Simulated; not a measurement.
# The first electron to leave Lr

The task here is to estimate one member of a computed series from the others.

The numbers are computed with a radial shooting solver on a logarithmic mesh, Libxc functionals (scalar-relativistic Kohn-Sham, BLYP, spin-polarised, spherical densities, finite nucleus; open shells are filled with parallel spins first), except any that are marked as measured or tabulated.

4 further runs of the same task are left out: 4 set aside as unsound or not needed.

## Starting point

- element: lawrencium (Z = 103)
- charge: 0
- electrons: 103
- configuration: [Rn] 5f14 6d1 7s2
- nuclear rms radius: 5.9465 fm

Outer shells as boxes (Hund's rule):

Lr
```
[Rn] core
5f [↑↓][↑↓][↑↓][↑↓][↑↓][↑↓][↑↓]
6d [↑ ][  ][  ][  ][  ]
7s [↑↓]
```

The first run:

The run's settings:

```text
Z 103
configuration [Rn] 5f14 6d1 7s2
relativity scalar-relativistic
functional b88,lyp
spin polarised
nucleus finite rms 5.9465 fm
c 137.035999084
```

Steps of the session up to this table: The parent, Lr.

One of the session's tables, all rows but one given; the rest of the session is left out.

It belongs to the step «The parent, Lr». Radial moments (bohr):

```
  level     <r>  outermost maximum (interpolated)  90 % within  nodes
  6p up   1.514                              1.32         2.20      4
6p down   1.511                              1.32         2.20      4
  5f up  0.9955                             0.763         1.59      1
5f down       ?                                 ?            ?      ?
  7s up   3.457                              2.89         5.13      6
7s down   3.500                              2.90         5.22      6
  6d up   3.298                              2.14         5.56      3
6d down   3.453                              2.14         5.95      3
```

Q: Estimate the row for 5f down from the others.

The run gave: <r>: 0.9927; outermost maximum (interpolated): 0.762; 90 % within: 1.58; nodes: 1. In the column «<r>» it is the lowest.

To keep in mind: Open shells are spherical and high-spin; term and fine-structure splittings are not resolved.

Run times: 6 timed runs behind this needed 0.51 to 0.57 s of wall time each (median 0.54 s), on one thread (processor not recorded).
